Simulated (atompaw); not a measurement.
# Californium: generating and testing a PAW (atompaw) potential

Do these settings give a usable potential? It is generated, then checked for scattering, ghosts and hardness.

Program: atompaw 4.2.0.5. Reference atom: PBE, scalar-relativistic, spherical and spin-unpolarised. All values are calculated.

7 further runs of the same task are left out: 2 that didn't finish, 5 set aside as unsound or not needed.

**1. Starting point**

The settings as typed:

| Property | Result |
| --- | --- |
| element | californium (Cf, Z = 98) |
| type | PAW |
| frozen core | [Xe] 4f14 5d10 5f9 |
| valence charge | 11 |
| reference configuration | 6s2 6p6 6d0 7s0 7p0 (charge +3) |
| partial waves | 6s (bound): rc 1.80 bohr; 7s (bound, empty): rc 1.90 bohr; 6p (bound): rc 1.85 bohr; 7p (bound, empty): rc 3.00 bohr; 6d (bound, empty): rc 3.00 bohr; 6d channel at -1.39 Ry: rc 3.00 bohr |
| local potential | ultrasoft scheme with l = 3 at 0 Ry, radius 2.40 bohr |
| core correction | smooth core density matched at 3.00 bohr |
| augmentation charge | besselshape compensation charge, radius 2.65 bohr; PAW radius 3.00 bohr; waves and projectors: custom polynom vanderbiltortho |

The nodes and maxima of the atom's own shells, from an earlier all-electron run, set the scale for the radii.

All-electron outer shells of the reference configuration (PBE, scalar-relativistic, ld1.x):

```tsv
shell	level (eV)	outermost node (bohr)	outermost maximum (bohr)
6s	-84.79	0.69	1.18
6p	-51.42	0.79	1.42
5f	-32.86	0.38	0.86
7s	-23.94	1.52	2.76
6d	-23.36	0.94	1.99
7p	-16.89	1.89	3.50
6f	-9.00	1.51	4.17
```

**2. The generation run**

The input, Cf.input:

```
Cf 98
GGA-PBE scalarrelativistic loggrid 2001 logderivrange -8 5 326
7 7 6 5 0 0
7 0 0
7 1 0
6 2 0
5 3 9
0 0 0
c
c
c
c
c
v
v
c
c
c
c
v
v
c
c
c
v
c
c
2
3.00 2.65 2.40 3.00
n
n
y
-1.39
n
custom polynom vanderbiltortho besselshape
3 0 ultrasoft
1.80
1.90
1.85
3.00
3.00
3.00
PWSCFOUT
UPFDX 0.0125d0 UPFXMIN -7.d0 UPFZMESH 98.d0
END
```

Command:

```bash
$ atompaw < Cf.input > Cf.log
```

Output in the file Cf (summary file):

```text
 Completed calculations for Cf (AE)

 Exchange-correlation type: GGA, Perdew-Burke-Ernzerhof

 Radial integration grid is logarithmic 
 r0 =   7.1089769E-05 h =   6.9667973E-03   n =      2001 rmax =   8.0000000E+01

 Scalar relativistic calculation

 AEatom converged in  36 iterations
   nz     =  98.00
   delta  =       3.252636007732E-16

 All Electron Orbital energies:         
  n  l      occupancy      energy
  1  0      2.0000000E+00 -9.9859765E+03
  2  0      2.0000000E+00 -1.9154582E+03
  3  0      2.0000000E+00 -4.9483020E+02
  4  0      2.0000000E+00 -1.3221213E+02
  5  0      2.0000000E+00 -3.1795005E+01
  6  0      2.0000000E+00 -6.2322957E+00
  7  0      0.0000000E+00 -1.7590590E+00
  2  1      6.0000000E+00 -1.5505258E+03
  3  1      6.0000000E+00 -3.9513412E+02
  4  1      6.0000000E+00 -9.9775266E+01
  5  1      6.0000000E+00 -2.1477861E+01
  6  1      6.0000000E+00 -3.7792280E+00
  7  1      0.0000000E+00 -1.2414305E+00
  3  2      1.0000000E+01 -3.1767555E+02
  4  2      1.0000000E+01 -7.0282760E+01
  5  2      1.0000000E+01 -1.1486586E+01
  6  2      0.0000000E+00 -1.7166742E+00
  4  3      1.4000000E+01 -4.0079550E+01
  5  3      9.0000000E+00 -2.4148317E+00

 Total energy
   Total                    :   -65888.22908861456381

 ---
 Completed calculations for Cf (SC)

 Exchange-correlation type: GGA, Perdew-Burke-Ernzerhof

 Radial integration grid is logarithmic 
 r0 =   7.1089769E-05 h =   6.9667973E-03   n =      2001 rmax =   8.0000000E+01

 Scalar relativistic calculation

 SCatom converged in   4 iterations
   nz     =  98.00
   delta  =       2.653532699521E-16

 Valence Electron Orbital energies:         
  n  l      occupancy      energy
   6  0      2.0000000E+00 -6.2322957E+00
   7  0      0.0000000E+00 -1.7590590E+00
   6  1      6.0000000E+00 -3.7792280E+00
   7  1      0.0000000E+00 -1.2414305E+00
   6  2      0.0000000E+00 -1.7166742E+00

 Total energy
   Total                    :   -65888.22908862736949
   Valence                  :    -1115.68361600018011

 PAW parameters: 
       lmax =            2
         rc =    3.0060963207262907     
        irc =         1530
   rc_shape =    2.6517951405455444     
    rc_vloc =    2.4053583946256900     
    rc_core =    3.0060963207262907     
   Vloc: Non norm-conserving form with l= 3;e=   0.0000E+00
   Projector type: polynomial pseudization + Vanderbilt ortho.
   Bessel compensation charge shape zeroed at   2.6518E+00

 Number of basis functions     6
 No.   n  nodes  l      Energy         Cp coeff         Occ
  1    6    5    0   -0.6232296E+01 -0.3236806E+00  0.2000000E+01
  2    7    6    0   -0.1759059E+01 -0.2417969E+01  0.0000000E+00
  3    6    4    1   -0.3779228E+01 -0.3941281E-01  0.6000000E+01
  4    7    5    1   -0.1241430E+01  0.1122915E+02  0.0000000E+00
  5    6    3    2   -0.1716674E+01  0.5743142E+03  0.0000000E+00
  6  999    4    2   -0.1390000E+01  0.3534138E+02  0.0000000E+00

 Eigenvalues of overlap operator (in the basis of projectors):
    1        1.67876991E-01
    2        2.45598889E-01
    3        5.95647133E-01
    4        7.14945189E+00
    5        5.93146445E+01
    6        4.82860094E+02

 Orbital leakage outside PAW augmentation regions
   orb  is_core?  %out_of_sphere
   1 0    T           0.00
   2 0    T           0.00
   3 0    T          -0.00
   4 0    T           0.00
   5 0    T           0.00
   6 0    F           0.11
   7 0    F          47.53
   2 1    T           0.00
   3 1    T           0.00
   4 1    T           0.00
   5 1    T           0.00
   6 1    F           1.47
   7 1    F          76.27
   3 2    T           0.00
   4 2    T           0.00
   5 2    T           0.00
   6 2    F          20.04
   4 3    T           0.00
   5 3    T           0.56

 Summary of PAW energies
   Total valence energy     :  -1115.68362269555132
   Smooth energy            :     72.42216987942267
   One center               :  -1188.10579257497398
   Smooth kinetic           :     22.19741256056907
   Vloc energy              :     51.12283757309252
   Smooth exch-corr         :    -12.01335510018511
   One-center xc            :  -1046.68609623755219
```

Run time: 8.3 s. Hardware: 1 thread, shared host.

All-electron and pseudo partial waves u(r) = r·R(r), from the program's wave files:

| r (bohr) | 6d AE | 6d PS | 7s AE | 7s PS |
| --- | --- | --- | --- | --- |
| 0.115 | -0.0932 | 0.0004 | 0.1016 | -0.1366 |
| 0.231 | 0.2136 | 0.0034 | -0.1678 | -0.2661 |
| 0.346 | 0.0665 | 0.0112 | 0.0696 | -0.3785 |
| 0.462 | -0.1992 | 0.0260 | 0.2378 | -0.4689 |
| 0.577 | -0.3283 | 0.0489 | 0.1538 | -0.5307 |
| 0.692 | -0.3038 | 0.0810 | -0.0444 | -0.5612 |
| 0.808 | -0.1810 | 0.1227 | -0.2292 | -0.5590 |
| 0.923 | -0.0184 | 0.1726 | -0.3396 | -0.5247 |
| 1.038 | 0.1483 | 0.2300 | -0.3696 | -0.4611 |
| 1.154 | 0.3013 | 0.2933 | -0.3329 | -0.3718 |
| 1.269 | 0.4297 | 0.3591 | -0.2502 | -0.2641 |
| 1.385 | 0.5334 | 0.4258 | -0.1391 | -0.1428 |
| 1.500 | 0.6118 | 0.4892 | -0.0164 | -0.0171 |
| 1.615 | 0.6681 | 0.5474 | 0.1077 | 0.1077 |
| 1.731 | 0.7057 | 0.5980 | 0.2268 | 0.2268 |
| 1.846 | 0.7268 | 0.6383 | 0.3339 | 0.3339 |
| 1.962 | 0.7345 | 0.6675 | 0.4282 | 0.4282 |
| 2.077 | 0.7314 | 0.6846 | 0.5068 | 0.5068 |
| 2.192 | 0.7198 | 0.6900 | 0.5706 | 0.5706 |
| 2.308 | 0.7013 | 0.6846 | 0.6205 | 0.6205 |
| 2.423 | 0.6781 | 0.6699 | 0.6566 | 0.6566 |
| 2.538 | 0.6512 | 0.6480 | 0.6808 | 0.6808 |
| 2.654 | 0.6215 | 0.6206 | 0.6944 | 0.6944 |
| 2.769 | 0.5904 | 0.5902 | 0.6985 | 0.6985 |
| 2.885 | 0.5579 | 0.5579 | 0.6945 | 0.6945 |
| 3.000 | 0.5253 | 0.5253 | 0.6837 | 0.6837 |

**3. Does it scatter like the atom?**

Taken from the files of the generation run. The phase is arctan(r·u′/u) with u = r·R, unwrapped, with energies in Ry. A pole is an energy at which the radial function vanishes at the test radius. The pseudo phase is shifted by a multiple of π to meet the all-electron one at the reference energy. Levels narrower than the energy grid can be missing from the poles. The last column is the largest difference on the grid between −1 and +1 Ry.

| channel | radius (bohr) | reference (Ry) | poles AE | poles PS | window around the reference with phases within 0.05 rad (Ry) | largest difference near zero (rad) |
| --- | --- | --- | --- | --- | --- | --- |
| s | 3.01 | -1.76 | -6.20, 0.11 | -6.20, 0.11 | below 3.5 | 0.000 |
| p | 3.01 | -1.24 | -3.66, 1.97 | -3.66, 1.88 | below 4.3 | 0.005 |
| d | 3.01 | -1.72 | -1.07, 4.65 | -1.07, 4.92 | below 1.4 | 0.008 |

Phases (rad) along the scan:

```csv
E (Ry),d AE,d PS,p AE,p PS
-8.00,1.438,1.438,1.431,1.431
-7.52,1.432,1.432,1.425,1.424
-7.04,1.426,1.426,1.417,1.417
-6.56,1.418,1.418,1.408,1.407
-6.08,1.410,1.410,1.396,1.396
-5.60,1.400,1.400,1.381,1.381
-5.12,1.387,1.387,1.360,1.360
-4.64,1.371,1.371,1.323,1.322
-4.16,1.350,1.350,1.199,1.198
-3.68,1.319,1.319,-1.549,-1.549
-3.20,1.270,1.270,-1.745,-1.745
-2.72,1.172,1.172,-1.814,-1.814
-2.24,0.845,0.845,-1.887,-1.887
-1.76,-0.905,-0.905,-2.004,-2.004
-1.28,-1.490,-1.490,-2.261,-2.261
-0.80,-1.639,-1.639,-3.042,-3.044
-0.32,-1.732,-1.731,-4.056,-4.061
0.16,-1.831,-1.830,-4.411,-4.416
0.64,-1.996,-1.992,-4.554,-4.558
1.12,-2.435,-2.414,-4.631,-4.636
1.60,-3.647,-3.593,-4.682,-4.688
2.08,-4.283,-4.259,-4.721,-4.729
2.56,-4.483,-4.468,-4.755,-4.765
3.04,-4.576,-4.564,-4.788,-4.802
3.52,-4.632,-4.621,-4.826,-4.846
4.00,-4.672,-4.660,-4.874,-4.908
4.48,-4.702,-4.690,-4.947,-5.012
4.96,-4.729,-4.714,-5.087,-5.258
```

**4. Plane-wave convergence, by spherical Bessel functions**

This step uses the generator's waves and projectors in a separate script. Basis: spherical Bessel functions vanishing at 20 bohr, q² up to the cutoff; potential fixed at the reference.

All-electron valence levels (Ry): 6s -6.2323, 7s -1.7591, 6p -3.7792, 7p -1.2414, 6d -1.7167. The lowest levels of each channel (Ry) by cutoff; the last column sums, over occupied levels, occupation times the distance from the level at 400 Ry. A positive value at high cutoff is not a bound level.

```csv
cutoff (Ry),s #1,s #2,p #1,p #2,d #1,f #1,Σ f·Δε (mRy)
8,-6.1937,-1.7386,-3.5939,-1.2408,-1.7117,-0.6700,1189.0
10,-6.2241,-1.7541,-3.7294,-1.2410,-1.7158,-0.6701,315.2
12,-6.2306,-1.7582,-3.7686,-1.2411,-1.7159,-0.6704,66.9
15,-6.2310,-1.7586,-3.7782,-1.2414,-1.7162,-0.6707,8.9
18,-6.2315,-1.7587,-3.7783,-1.2414,-1.7166,-0.6708,7.1
21,-6.2319,-1.7589,-3.7785,-1.2414,-1.7166,-0.6708,5.2
25,-6.2322,-1.7590,-3.7790,-1.2414,-1.7166,-0.6708,1.8
30,-6.2323,-1.7591,-3.7792,-1.2414,-1.7167,-0.6708,0.4
35,-6.2323,-1.7591,-3.7792,-1.2414,-1.7167,-0.6709,0.3
40,-6.2323,-1.7591,-3.7792,-1.2414,-1.7167,-0.6709,0.2
400,-6.2323,-1.7591,-3.7792,-1.2414,-1.7167,-0.6709,0.0
```

The sum stays within 10 mRy from 15 Ry and within 1 mRy from 30 Ry. The sum leaves out empty levels, which can need more. Ghost test: no level below the all-electron spectrum of its channel (s, p, d, f tested).

**5. Summary of results**

```
                                                quantity                                      value
               cutoffs for 10 and 1 mRy, occupied levels                            15 Ry and 30 Ry
                                            bound ghosts                                 none found
largest phase difference near zero energy, channels read                                  0.008 rad
         lowest eigenvalue of the overlap (Bessel basis)                                  0.351 (s)
        share of valence orbitals outside the PAW sphere  6s 0 %, 7s 48 %, 6p 1 %, 7p 76 %, 6d 20 %
                                                UPF file                                    written
```

What this shows: It counts as soft on the atom at that tolerance, with 15 Ry needed at the looser tolerance. The Bessel-basis test finds no level below the valence levels. Near zero energy the phases of the channels with partial waves agree within 0.008 rad. 
